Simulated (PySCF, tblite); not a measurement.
# C₃H₆B₂F₂O₃: geometry, infrared bands and NMR shifts

What infrared bands and NMR shifts should C₃H₆B₂F₂O₃ (`OB(O)[C@@H]1O[C@H]1CB(F)F`) show?

Computed with tblite 0.8.0 and PySCF 2.14.0, with density-fitted response routines of our own, on a single molecule in the gas phase. Atoms count from 0, in the outputs and in this text.

## (1) The molecule as given

16 atoms, charge 0, multiplicity 1; geometry from: force field or distance geometry start.

Bonds of the start (Å): O0–B1 1.47, B1–O2 1.46, B1–C3 1.57, C3–O4 1.40, O4–C5 1.39, C5–C6 1.53, C6–B7 1.59, B7–F8 1.47, B7–F9 1.44, C5–C3 1.51, O0–H10 0.99, O2–H11 1.00, C3–H12 1.10, C5–H13 1.11, C6–H14 1.09, C6–H15 1.10.

## (2) Optimising the geometry with GFN2-xTB

The job: settings as JSON, then the geometry in Å.

```
{"job": {"kind": "relax", "xc": "GFN2-xTB", "basis": "xTB"}, "charge": 0, "multiplicity": 1}
O     -3.039000    -0.744100     1.057200
B     -2.135500     0.382600     0.761300
O     -2.790300     1.613200     0.325900
C     -0.830500    -0.009800    -0.021800
O     -0.356100    -1.292400     0.295800
C      0.467700    -0.247100     0.709000
C      1.665800     0.073600    -0.184700
B      3.057200    -0.155100     0.555200
F      3.488900    -1.560900     0.605400
F      4.090100     0.800600     0.267600
H     -3.300400    -1.157400     0.191700
H     -3.262300     1.379800    -0.527200
H     -0.792700     0.310900    -1.068600
H      0.567400    -0.012000     1.786600
H      1.594600    -0.525700    -1.095600
H      1.567500     1.152500    -0.401800
```

Run with:

```console
> OMP_NUM_THREADS=1 python probes_run.py task.json out
```

One launch serves the whole session: the jobs run in the order shown.

What it wrote:

```text
step      E/eV     max force
  0    -915.72681    4.513
  1    -916.69807    2.713
  2    -917.12437    3.613
  3    -917.32490    0.898
  4    -917.42141    0.798
  5    -917.51903    1.146
  6    -917.59714    1.195
  7    -917.77537    1.424
  8    -917.92627    1.426
  9    -918.17011    1.415
 10    -918.30971    0.909
 11    -918.41896    1.442
 12    -918.09548    3.440
 13    -918.53925    0.789
 14    -918.58407    0.583
 15    -918.66815    0.855
 16    -918.69308    0.430
 17    -918.72603    0.401
 18    -918.74624    0.320
 19    -918.75412    0.344
 20    -918.76861    0.342
 21    -918.78698    0.294
 22    -918.80684    0.354
 23    -918.82521    0.377
 24    -918.84194    0.283
 25    -918.85824    0.315
 26    -918.87105    0.242
 27    -918.88012    0.221
 28    -918.88881    0.261
 29    -918.89885    0.268
 30    -918.90946    0.263
 31    -918.91912    0.244
 32    -918.92627    0.254
 33    -918.93230    0.223
 34    -918.93819    0.191
 35    -918.94382    0.195
 36    -918.94701    0.116
 37    -918.94959    0.111
 38    -918.95178    0.119
 39    -918.95544    0.132
 40    -918.95941    0.133
 41    -918.96491    0.152
 42    -918.96986    0.170
 43    -918.97416    0.130
 44    -918.97789    0.148
 45    -918.98155    0.155
 46    -918.98519    0.152
 47    -918.98850    0.147
 48    -918.99100    0.143
 49    -918.99306    0.168
 50    -918.99515    0.122
 51    -918.99706    0.092
 52    -918.99813    0.069
 53    -918.99873    0.071
 54    -918.99930    0.079
 55    -919.00014    0.100
 56    -919.00107    0.088
 57    -919.00184    0.066
 58    -919.00246    0.066
 59    -919.00314    0.069
 60    -919.00402    0.080
 61    -919.00525    0.094
 62    -919.00681    0.120
 63    -919.00884    0.125
 64    -919.01157    0.142
 65    -919.01502    0.137
 66    -919.01782    0.100
 67    -919.01921    0.301
 68    -919.02120    0.095
 69    -919.02308    0.098
 70    -919.02533    0.148
 71    -919.02687    0.117
 72    -919.02840    0.079
 73    -919.02939    0.106
 74    -919.03014    0.074
 75    -919.03074    0.078
 76    -919.03142    0.062
 77    -919.03240    0.064
 78    -919.03381    0.086
 79    -919.03521    0.105
 80    -919.03611    0.074
 81    -919.03656    0.065
 82    -919.03697    0.047
 83    -919.03743    0.056
 84    -919.03807    0.061
 85    -919.03849    0.067
 86    -919.03891    0.068
 87    -919.03936    0.050
 88    -919.03992    0.049
 89    -919.04040    0.052
 90    -919.04082    0.069
 91    -919.04139    0.092
 92    -919.04249    0.110
 93    -919.04428    0.124
 94    -919.04649    0.122
 95    -919.04739    0.235
 96    -919.04978    0.087
 97    -919.05080    0.070
 98    -919.05208    0.102
 99    -919.05290    0.096
100    -919.05379    0.057
101    -919.05444    0.060
102    -919.05519    0.060
103    -919.05597    0.053
104    -919.05648    0.073
105    -919.05681    0.053
106    -919.05712    0.087
107    -919.05749    0.071
108    -919.05804    0.048
109    -919.05829    0.038
110    -919.05866    0.045
111    -919.05906    0.047
112    -919.05949    0.061
113    -919.05975    0.098
114    -919.06015    0.066
115    -919.06045    0.054
116    -919.06086    0.041
117    -919.06129    0.052
118    -919.06194    0.060
119    -919.06276    0.072
120    -919.06213    0.279
121    -919.06423    0.085
122    -919.06498    0.078
123    -919.06224    0.515
124    -919.06678    0.100
125    -919.06741    0.070
126    -919.06728    0.283
127    -919.06859    0.047
128    -919.06892    0.045
129    -919.06959    0.056
130    -919.06984    0.041
131    -919.07032    0.036
132    -919.07060    0.050
133    -919.07088    0.036
134    -919.07104    0.031
135    -919.07116    0.043
136    -919.07126    0.040
137    -919.07134    0.024
138    -919.07137    0.014
139    -919.07139    0.009
```

The steps of the relaxation: (not every step is listed)

```
step  energy from step 0 (eV)  largest force (eV/Å)
   0                   0.0000                4.5125
   1                  -0.9713                2.7134
   2                  -1.3976                3.6130
   3                  -1.5981                0.8981
   4                  -1.6946                0.7975
   5                  -1.7922                1.1464
   6                  -1.8703                1.1946
   7                  -2.0486                1.4243
   8                  -2.1995                1.4262
  20                  -3.0418                0.3421
  32                  -3.1995                0.2538
  44                  -3.2511                0.1479
  56                  -3.2743                0.0875
  68                  -3.2944                0.0950
  80                  -3.3093                0.0743
  92                  -3.3157                0.1102
 104                  -3.3297                0.0733
 116                  -3.3341                0.0409
 128                  -3.3421                0.0447
 134                  -3.3442                0.0314
 135                  -3.3443                0.0425
 136                  -3.3445                0.0400
 137                  -3.3445                0.0235
 138                  -3.3446                0.0141
 139                  -3.3446                0.0095
```

Distances of close pairs at the start and the end, largest changes first:

| bond | before (Å) | after (Å) | change (Å) |
| --- | --- | --- | --- |
| B7–F8 | 1.471 | 1.315 | -0.156 |
| O0–B1 | 1.474 | 1.352 | -0.122 |
| B7–F9 | 1.436 | 1.316 | -0.120 |
| B1–O2 | 1.460 | 1.343 | -0.117 |
| O2–H11 | 1.003 | 0.959 | -0.044 |
| O0–H10 | 0.994 | 0.959 | -0.035 |
| C3–C5 | 1.509 | 1.475 | -0.034 |
| C3–O4 | 1.404 | 1.424 | +0.020 |

The final coordinates are the input of the step that follows.

## (3) Infrared spectrum with GFN2-xTB

The job: settings as JSON, then the geometry in Å.

```
{"job": {"kind": "ir", "xc": "GFN2-xTB", "basis": "xTB"}, "charge": 0, "multiplicity": 1}
O     -2.781362    -0.634766     1.081642
B     -2.277656     0.264658     0.206876
O     -2.961606     1.377167    -0.108368
C     -0.850247     0.020978    -0.454392
O     -0.232228    -1.222545    -0.137561
C      0.365691    -0.075978     0.374949
C      1.726352     0.314487    -0.171801
B      2.923940    -0.442211     0.533963
F      2.867790    -0.891910     1.768860
F      4.081378    -0.646657    -0.058166
H     -2.229770    -1.409471     1.208441
H     -3.812223     1.452076     0.327669
H     -0.685140     0.332546    -1.483884
H      0.261774     0.046828     1.451509
H      1.747172     0.130606    -1.247617
H      1.848537     1.393138    -0.036049
```

What it wrote:

```text
mode    cm-1     km/mol
  1      25.5      0.15
  2      36.3      1.60
  3      57.8      1.98
  4      83.2      4.93
  5     117.6      3.88
  6     163.3      1.87
  7     257.1      2.97
  8     301.0      2.55
  9     361.0     14.57
 10     403.2     43.18
 11     428.9      7.49
 12     484.1     29.40
 13     506.6     10.89
 14     572.4      5.51
 15     613.0     11.18
 16     651.2    363.72
 17     746.5     24.18
 18     804.1      7.58
 19     813.3     58.43
 20     919.0     30.05
 21     958.3    160.95
 22     979.4    161.79
 23     997.5     44.22
 24    1036.4      3.95
 25    1076.4      1.44
 26    1078.2      2.81
 27    1142.0     52.59
 28    1205.6     43.05
 29    1230.7    131.94
 30    1244.4    248.93
 31    1274.0    290.02
 32    1290.1    442.29
 33    1315.5    335.34
 34    1342.0    203.72
 35    1424.4     17.79
 36    1456.2    104.81
 37    2953.6      9.21
 38    2981.5     11.81
 39    2992.4     22.92
 40    3001.1     58.07
 41    3587.2     34.63
 42    3603.0     25.93
```

Which atoms move in the most intense modes:

| cm⁻¹ | km/mol | atoms |
| --- | --- | --- |
| 651 | 363.7 | H10 43 %, H11 27 %, B1 14 %, O0 10 % |
| 958 | 160.9 | H11 58 %, O2 23 %, O0 11 % |
| 979 | 161.8 | H10 75 %, O0 12 % |
| 1244 | 248.9 | B1 27 %, H13 14 %, B7 13 %, H12 12 % |
| 1274 | 290.0 | B7 40 %, H13 29 %, C6 10 % |
| 1290 | 442.3 | B7 52 %, H13 16 %, F8 12 % |
| 1316 | 335.3 | B1 22 %, B7 18 %, H13 13 %, H14 13 % |
| 1342 | 203.7 | B1 50 %, O2 12 % |

## (4) NMR shieldings: PBE0/pcSseg-1

Same as in step 3 but for these lines:

```diff
@@ -1,2 +1,2 @@
-{"job": {"kind": "ir", "xc": "GFN2-xTB", "basis": "xTB"}, "charge": 0, "multiplicity": 1}
+{"job": {"kind": "nmr", "xc": "PBE0", "basis": "pcSseg-1"}, "charge": 0, "multiplicity": 1}
 O     -2.781362    -0.634766     1.081642
```

With the program's defaults for keys left out, this is: GIAO PBE0/pcSseg-1 NMR shielding, non-relativistic, gas phase.

What it wrote:

```text
coarse grid: 14584 points
cycle   1  E = -592.2076238485  dE =  1.628e+00  |g| = 1.121e+00  |ddm| = 3.561e+00
cycle   2  E = -591.9960868562  dE =  2.115e-01  |g| = 1.605e+00  |ddm| = 1.626e+00
cycle   3  E = -592.4201386860  dE = -4.241e-01  |g| = 1.328e-01  |ddm| = 1.028e+00
cycle   4  E = -592.4231142227  dE = -2.976e-03  |g| = 6.170e-02  |ddm| = 1.230e-01
cycle   5  E = -592.4237621975  dE = -6.480e-04  |g| = 1.673e-02  |ddm| = 4.710e-02
cycle   6  E = -592.4238122740  dE = -5.008e-05  |g| = 3.558e-03  |ddm| = 1.331e-02
cycle   7  E = -592.4238148648  dE = -2.591e-06  |g| = 6.178e-04  |ddm| = 2.946e-03
final grid: 145104 points
cycle   8  E = -592.5188140479  dE = -8.227e-05  |g| = 1.212e-02  |ddm| = 3.037e-02
cycle   9  E = -592.5187782382  dE =  3.581e-05  |g| = 1.867e-02  |ddm| = 1.800e-02
cycle  10  E = -592.5188411236  dE = -6.289e-05  |g| = 1.657e-03  |ddm| = 1.146e-02
cycle  11  E = -592.5188416474  dE = -5.237e-07  |g| = 3.369e-04  |ddm| = 1.386e-03
cycle  12  E = -592.5188416642  dE = -1.678e-08  |g| = 1.440e-04  |ddm| = 3.030e-04
cycle  13  E = -592.5188416678  dE = -3.595e-09  |g| = 2.533e-05  |ddm| = 9.651e-05
cycle  14  E = -592.5188416679  dE = -1.276e-10  |g| = 6.268e-06  |ddm| = 2.581e-05
converged SCF energy = -592.5188416679

GIAO shielding tensors (ppm)
atom      isotropic    diamagn.    paramagn.     s11        s22        s33       span
  0 O      220.165     388.443    -168.278     89.276    265.655    305.565    216.289
  1 B       73.015     195.562    -122.547     60.820     63.995     94.231     33.411
  2 O      224.921     384.316    -159.396    120.323    262.916    291.523    171.200
  3 C      140.250     257.082    -116.832     91.544    142.524    186.682     95.139
  4 O      305.404     400.063     -94.659    151.423    354.590    410.199    258.776
  5 C      135.277     254.488    -119.212     86.870    142.258    176.701     89.831
  6 C      164.791     253.429     -88.638    143.482    162.964    187.926     44.444
  7 B       71.728     192.086    -120.358     45.745     80.410     89.029     43.284
  8 F      241.477     469.695    -228.217     53.916    291.106    379.410    325.494
  9 F      232.372     463.672    -231.299     50.967    288.387    357.763    306.795
 10 H       26.841      33.750      -6.909     18.768     27.693     34.062     15.294
 11 H       27.421      28.050      -0.628     21.338     22.735     38.191     16.852
 12 H       29.900      33.558      -3.658     23.391     29.366     36.944     13.553
 13 H       29.007      34.344      -5.337     22.457     28.994     35.570     13.112
 14 H       30.942      31.854      -0.912     25.672     30.554     36.600     10.929
 15 H       30.022      30.276      -0.253     25.374     28.625     36.069     10.695
```

It took 39 s on 1 thread of Arm Neoverse V2, shared host; peak memory 0.87 GiB.

The references, computed at this level on geometries of the same kind, shield at (ppm): ¹H TMS 31.72, ¹³C TMS 186.9, ¹⁹F CFCl3 170.9, ¹⁷O H2O 336.1, ¹¹B BF3·OEt2 100.1. Their shielding less the atom's gives the shift. The references are single molecules in the gas phase, so shifts against H2O, NH3, PH3, H3PO4 or CFCl3 are not on the usual liquid scales and can be off by tens of ppm. Atoms listed in one row are averaged.

```csv
atoms,environment,σ (ppm),δ (ppm),δ scaled to CDCl3
C5,epoxide ring carbon,135.3,51.6,48.5
C3,epoxide ring carbon,140.3,46.7,43.6
C6,sp3 CH2 bonded to B,164.8,22.1,19.7
"H10, H11",hydrogen on an oxygen bonded to B,27.13,4.59,–
H13,hydrogen on an epoxide ring carbon,29.01,2.71,2.66
H12,hydrogen on an epoxide ring carbon,29.90,1.82,1.82
H15,hydrogen on an sp3 CH2 bonded to B,30.02,1.69,1.70
H14,hydrogen on an sp3 CH2 bonded to B,30.94,0.77,0.84
"O0, O2","oxygen bonded to B, H",222.5,113.5,–
O4,ether oxygen,305.4,30.7,–
B7,"boron bonded to C, 2 F",71.7,28.3,–
B1,"boron bonded to C, 2 O",73.0,27.1,–
"F8, F9",fluorine bonded to B,236.9,-66.0,–
```

The scaled column applies a straight-line fit of computed shieldings to shifts measured in CDCl3, and one for carbons that bear F (root-mean-square error 0.16 ppm for H, 1.9 ppm for C).

The run also stored atomic charges by several schemes (e):

```csv
atoms,Mulliken,IAO,Hirshfeld,ESP fit
"O0, O2",-0.40,-0.55,-0.26,-0.72
B1,0.58,0.50,0.24,0.68
C3,-0.14,-0.11,-0.06,-0.13
O4,-0.42,-0.41,-0.16,-0.35
C5,-0.07,0.09,0.03,0.19
C6,-0.40,-0.47,-0.15,-0.64
B7,0.77,0.75,0.33,0.90
"F8, F9",-0.28,-0.31,-0.14,-0.33
```

Mayer bond orders: O0–B1 1.25, B1–O2 1.26, B1–C3 0.86, C3–O4 0.88, O4–C5 0.92, C5–C6 1.00, C6–B7 0.97, B7–F8 1.12, B7–F9 1.13, C5–C3 0.99.

Ring of atoms C3, O4, C5: NICS(0) -48.2, NICS(1) -6.6, NICS(1)zz -22.8 ppm (means of both faces).

In rings of three or four atoms NICS is ruled by the nearby σ bonds, so it says little on aromaticity.

The fields below are evaluated on a grid from the run's orbitals.

Frontier orbitals at PBE0/pcSseg-1, with the share of their density that lies nearest to each atom:

```csv
orbital,energy (eV),lies on
HOMO,-8.04,O4 61 %; C3 8 %; H12 7 %
LUMO,0.16,"B7 53 %; F8, F9 about 12 % each; H15 11 %"
```

ELF in a plane through or near 6 of the atoms.

Values, 10 rows by 14 columns:
```
0.00 0.00 0.00 0.00 0.00 0.00 0.00 0.00 0.00 0.00 0.00 0.00 0.00 0.00
0.00 0.00 0.00 0.00 0.00 0.00 0.00 0.00 0.00 0.00 0.00 0.00 0.00 0.00
0.00 0.00 0.00 0.29 0.43 0.08 0.00 0.00 0.05 0.34 0.26 0.01 0.00 0.00
0.00 0.00 0.00 0.43 0.77 0.15 0.08 0.04 0.08 0.79 0.90 0.32 0.00 0.00
0.00 0.02 0.62 0.32 0.13 0.18 0.55 0.33 0.10 0.83 0.63 0.04 0.00 0.00
0.00 0.05 0.81 0.79 0.79 0.20 0.88 0.93 0.88 0.39 0.62 0.34 0.00 0.00
0.00 0.00 0.31 0.20 0.23 0.74 0.25 0.45 0.37 0.23 0.86 0.25 0.00 0.00
0.00 0.00 0.00 0.00 0.07 0.32 0.04 0.16 0.17 0.11 0.68 0.09 0.00 0.00
0.00 0.00 0.00 0.00 0.00 0.00 0.00 0.00 0.00 0.00 0.00 0.00 0.00 0.00
0.00 0.00 0.00 0.00 0.00 0.00 0.00 0.00 0.00 0.00 0.00 0.00 0.00 0.00
```
The map spans 13.5 Å across and 8.9 Å up, centred on the molecule. Atoms in the plane (x, y in Å): O0 (2.7, 1.3), B1 (2.3, 0.0), C5 (-0.4, 0.2), C6 (-1.7, -0.6), B7 (-3.0, 0.3), F9 (-4.1, 0.0).

log10 of the density (e/Å³) in the same plane.

Values, 10 rows by 14 columns:
```
-4.0 -4.0 -4.0 -4.0 -4.0 -4.0 -4.0 -4.0 -4.0 -4.0 -4.0 -4.0 -4.0 -4.0
-4.0 -4.0 -4.0 -3.7 -3.4 -4.0 -4.0 -4.0 -4.0 -3.4 -3.7 -4.0 -4.0 -4.0
-4.0 -4.0 -3.2 -1.4 -1.0 -1.9 -2.8 -2.8 -2.1 -1.1 -1.4 -2.7 -4.0 -4.0
-4.0 -3.8 -2.2 -0.6  0.1 -1.2 -1.4 -1.4 -1.3  0.3  0.1 -1.7 -4.0 -4.0
-4.0 -2.5 -0.7 -0.3 -0.1 -0.8 -0.2 -0.3 -0.9  0.2 -0.1 -1.8 -3.7 -4.0
-4.0 -2.1  0.1  0.4 -0.1  0.3  0.2  0.2  0.1  0.9 -0.2 -1.2 -3.1 -4.0
-4.0 -3.1 -1.3 -1.1 -0.8  0.1 -0.6 -0.6 -0.5 -0.6  0.2 -1.2 -3.1 -4.0
-4.0 -4.0 -3.4 -2.8 -1.8 -1.1 -1.7 -1.6 -1.6 -1.6 -1.1 -2.0 -4.0 -4.0
-4.0 -4.0 -4.0 -4.0 -3.2 -2.8 -3.1 -3.2 -3.2 -3.5 -3.2 -4.0 -4.0 -4.0
-4.0 -4.0 -4.0 -4.0 -4.0 -4.0 -4.0 -4.0 -4.0 -4.0 -4.0 -4.0 -4.0 -4.0
```
The map spans 13.5 Å across and 8.9 Å up, centred on the molecule. Atoms in the plane (x, y in Å): O0 (2.7, 1.3), B1 (2.3, 0.0), C5 (-0.4, 0.2), C6 (-1.7, -0.6), B7 (-3.0, 0.3), F9 (-4.1, 0.0).

On the surface of density 0.002 e/bohr³ the electrostatic potential runs from -1.15 V near O4 to 2.14 V near H11.

## (5) Results

```
                                                                 quantity                             value
                                strongest single infrared mode (GFN2-xTB)             1290 cm⁻¹, 442 km/mol
                                             zero-point energy (GFN2-xTB)                     66.5 kcal/mol
                                   ¹³C shifts against TMS (PBE0/pcSseg-1)              51.6, 46.7, 22.1 ppm
   ¹H shifts against TMS (PBE0/pcSseg-1, means over atoms taken as alike)  4.59, 2.71, 1.82, 1.69, 0.77 ppm
  ¹⁷O shifts against H2O (PBE0/pcSseg-1, means over atoms taken as alike)                   113.5, 30.7 ppm
                              ¹¹B shifts against BF3·OEt2 (PBE0/pcSseg-1)                    28.3, 27.1 ppm
¹⁹F shifts against CFCl3 (PBE0/pcSseg-1, means over atoms taken as alike)                         -66.0 ppm
                                    surface potential, least and greatest                -1.15 V and 2.14 V
```

In words: Over 139 steps the energy fell by 3.345 eV; of the close pairs, B7–F8 changed most, 1.471 to 1.315 Å. No mode is imaginary among the 42: a minimum at this level. The strongest single mode, at 1290 cm⁻¹, moves mainly B7. GFN2-xTB is a fitted tight-binding method: band positions and strengths are rough. Its intensities can rank the bands wrongly. At PBE0/pcSseg-1: The largest span, 316 ppm, is at F8, F9, where the paramagnetic term is -230 ppm.
